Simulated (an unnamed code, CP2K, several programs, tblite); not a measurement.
Energy against volume for RbCaI₃ in the cubic perovskite structure, at fixed shape and fractional coordinates, computed by several methods (PBE and r2SCAN, where shown, with plane waves in the unnamed code); the cell shown is that of r2SCAN. It is cubic, Pm-3m (No. 221); conventional cell a = 6.152 Å, 46.56 Å³ an atom. Around Rb lie 12 I at 4.35 Å; around Ca lie 6 I at 3.08 Å; around I lie 2 Ca at 3.08 Å and 4 Rb at 4.35 Å. No spin polarisation. The prototype was imposed, so other structures may be more stable. Energies count from each curve's lowest point; fits are third-order Birch-Murnaghan.

```cif
data_structure
_symmetry_space_group_name_H-M 'Pm-3m'
_symmetry_Int_Tables_number 221
_cell_length_a 6.1516
_cell_length_b 6.1516
_cell_length_c 6.1516
_cell_angle_alpha 90.000
_cell_angle_beta 90.000
_cell_angle_gamma 90.000
_cell_volume 232.80
loop_
_atom_site_label
_atom_site_type_symbol
_atom_site_symmetry_multiplicity
_atom_site_Wyckoff_symbol
_atom_site_fract_x
_atom_site_fract_y
_atom_site_fract_z
_atom_site_occupancy
Rb1 Rb 1 a 0.00000 0.00000 0.00000 1
Ca1 Ca 1 b 0.50000 0.50000 0.50000 1
I1 I 3 c 0.50000 0.50000 0.00000 1
```

PBE/SZV (CP2K), on the shape of the cell shown:
```csv
V (Å³/atom),E (meV/atom)
40.972,220.70
43.766,118.96
46.559,54.49
49.353,17.21
52.146,0.00
```
The lowest point is an end point, so the minimum isn't bracketed.

Question: PBE/DZVP (CP2K), on the shape of the cell shown, gives

| V (Å³/atom) | E (meV/atom) |
| --- | --- |
| 40.972 | 59.48 |
| 43.766 | 17.10 |
| 46.559 | 0.00 |
| 49.353 | 1.07 |
| 52.146 | 15.24 |

What equilibrium volume and bulk modulus follow?

Answer: V₀ = 47.73 Å³ an atom and B₀ = 15 GPa.

Question: PBE, on the shape of its own relaxed cell, gives
```
V (Å³/atom)  E (meV/atom)
     44.648          9.13
     46.073          2.18
     47.498          0.00
     48.923          1.87
     50.348          7.16
```
What equilibrium volume and bulk modulus follow?

Answer: V₀ = 47.51 Å³ an atom and B₀ = 15 GPa.

Question: r2SCAN, on the shape of its own relaxed cell, gives

| V (Å³/atom) | E (meV/atom) |
| --- | --- |
| 43.766 | 9.95 |
| 45.162 | 2.37 |
| 46.559 | 0.00 |
| 47.956 | 2.04 |
| 49.353 | 7.79 |

What equilibrium volume and bulk modulus follow?

Answer: V₀ = 46.57 Å³ an atom and B₀ = 17 GPa.

GFN2-xTB (tblite), on the shape of the cell shown, as a cluster of 40 atoms at the zone centre:
```
V (Å³/atom)  E (meV/atom)
     40.972        179.41
     43.766         97.70
     46.559         44.69
     49.353         13.42
     52.146          0.00
```
The lowest point is an end point, so the minimum isn't bracketed.

Wall times, where recorded: PBE single point in the unnamed code (5 runs, 5 atoms), 3.2 to 3.5 s each on 2 threads; r2SCAN single point in the unnamed code (5 runs, 5 atoms), 6.8 to 7.2 s each on 2 threads. They ran on Arm Neoverse V2. The hosts were shared with other jobs. The unnamed code was a development build.
